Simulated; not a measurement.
**As3Se2: one candidate of a structure search**

Where does this trial cell of As3Se2 go when cell and atoms are let free?

Computed with an electronic-structure code (DFT PBE, scalar-relativistic, plane waves, PAW, unless a step's input says otherwise).

## Step 1: Starting point

Symmetry: P321, No. 150, trigonal system. The conventional cell has a = 4.390 Å, b = 4.390 Å, c = 6.856 Å, α = 90.00°, β = 90.00°, γ = 120.00°. Around As (site symmetry 2) lie 2 As at 1.90 Å. Se (site symmetry 3) is surrounded by 3 As at 2.40 Å.

As a file:

```
CELL_PARAMETERS angstrom
4.38987 0.00000 0.00000
-2.19493 3.80174 0.00000
0.00000 0.00000 6.85634
ATOMIC_POSITIONS crystal
As 0.25000 0.25000 0.00000
As 0.75000 0.00000 0.00000
As 0.00000 0.75000 0.00000
Se 0.33333 0.66667 0.25000
Se 0.66667 0.33333 0.75000
```

A structure generator made this guess: species swapped into a database cell of Ce2O3 (P321, No. 150), with Se on the Ce sites and As on the O sites. The dimensions are guesses.

## Step 2: The guess as it stands, on a coarse mesh

File input.yaml:

```yaml
crystal:
  lattice:
    - [4.38986613, 0.0, 0.0]
    - [-2.19493307, 3.80173559, 0.0]
    - [0.0, 0.0, 6.85633719]
  atoms:
    - { symbol: As, position: [0.24999999, 0.24999999, 0.0] }
    - { symbol: As, position: [0.75000001, 0.0, 0.0] }
    - { symbol: As, position: [0.0, 0.75000001, 0.0] }
    - { symbol: Se, position: [0.33333333, 0.66666667, 0.25] }
    - { symbol: Se, position: [0.66666667, 0.33333333, 0.75] }
basis:
  ecutwfc: 420
kpoints:
  mp_grid: { grid: [6, 6, 4] }
hamiltonian:
  xc: pbe
scf:
  occupations: { method: gaussian, width: 0.1 }
  lower_state_search: "off"
output:
  forces: true
  stress: true
  eigenvalues: true
```

The run is started by

```
$ dft run input.yaml --threads 1 --pin off --max-ram 2560MiB --backend cpu --events-out ev --progress --plain --runs-dir out
```

Standard output, shortened:

```text
Warning: RAYON_NUM_THREADS=1 ignored (pool sized by the plan → 1); use --threads N
[...]
Pseudopotentials: kind: paw
Pseudopotential: As, paw, valence charge 15, recommended cutoff 420 eV (normal), As.paw
Pseudopotential: Se, paw, valence charge 16, recommended cutoff 420 eV (normal), Se.paw
Functional definition: PBE
[...]
Crystal: 5 atoms, lattice volume = 114.426 Å³
Basis set: ecut = 420 eV, 2273 PW (Γ), exchange–correlation on 60×60×96 points (8 copies of the dense FFT grid, shifted against one another)
Bands: 47, of which v1, the nominal top of the filled ones, is band 39 counted from 1 (38 counted from 0)
Symmetry: 6 space group operations
Space group: P321 (ITA 150), of the structure as read, at distance tolerance 4.9e-5 Å
[...]
SCF converged after 8 iterations
Free energy (F): -25492.084401 eV
[...]
E sigma→0 (E₀):  -25492.075417 eV
Entropy (-TS):   -0.017970 eV (-3.594 meV/atom)
Fermi energy:    9.332173 eV
[...]
--- Forces (eV/Å), atoms counted from 1 ---
  atom   1  As    10.40506081    18.02209401    -0.00000000
  atom   2  As   -20.81012165    -0.00000001    -0.00000000
  atom   3  As    10.40506083   -18.02209399     0.00000000
  atom   4  Se     0.00000000    -0.00000000     4.94060253
  atom   5  Se    -0.00000000     0.00000000    -4.94060253
[...]
--- Stress (GPa, compression-positive) ---
       79.596981      -0.000000       0.000000
       -0.000000      79.596981      -0.000000
        0.000000      -0.000000      21.990882
  P = ⅓ Tr σ = 60.3949 GPa (603.949 kbar)
--- Band table (eV; the first three rows and the last of 24) ---
[...]
```

Wall time 14 s (1 thread of Arm Neoverse V2, shared host); peak memory 0.37 GiB.

The probe gives pressure 60.4 GPa, largest force 20.81 eV/Å, gap on this mesh none (metal). A guess like this is first relaxed loosely on the coarse mesh.

(Continued in part 2 of 3.)
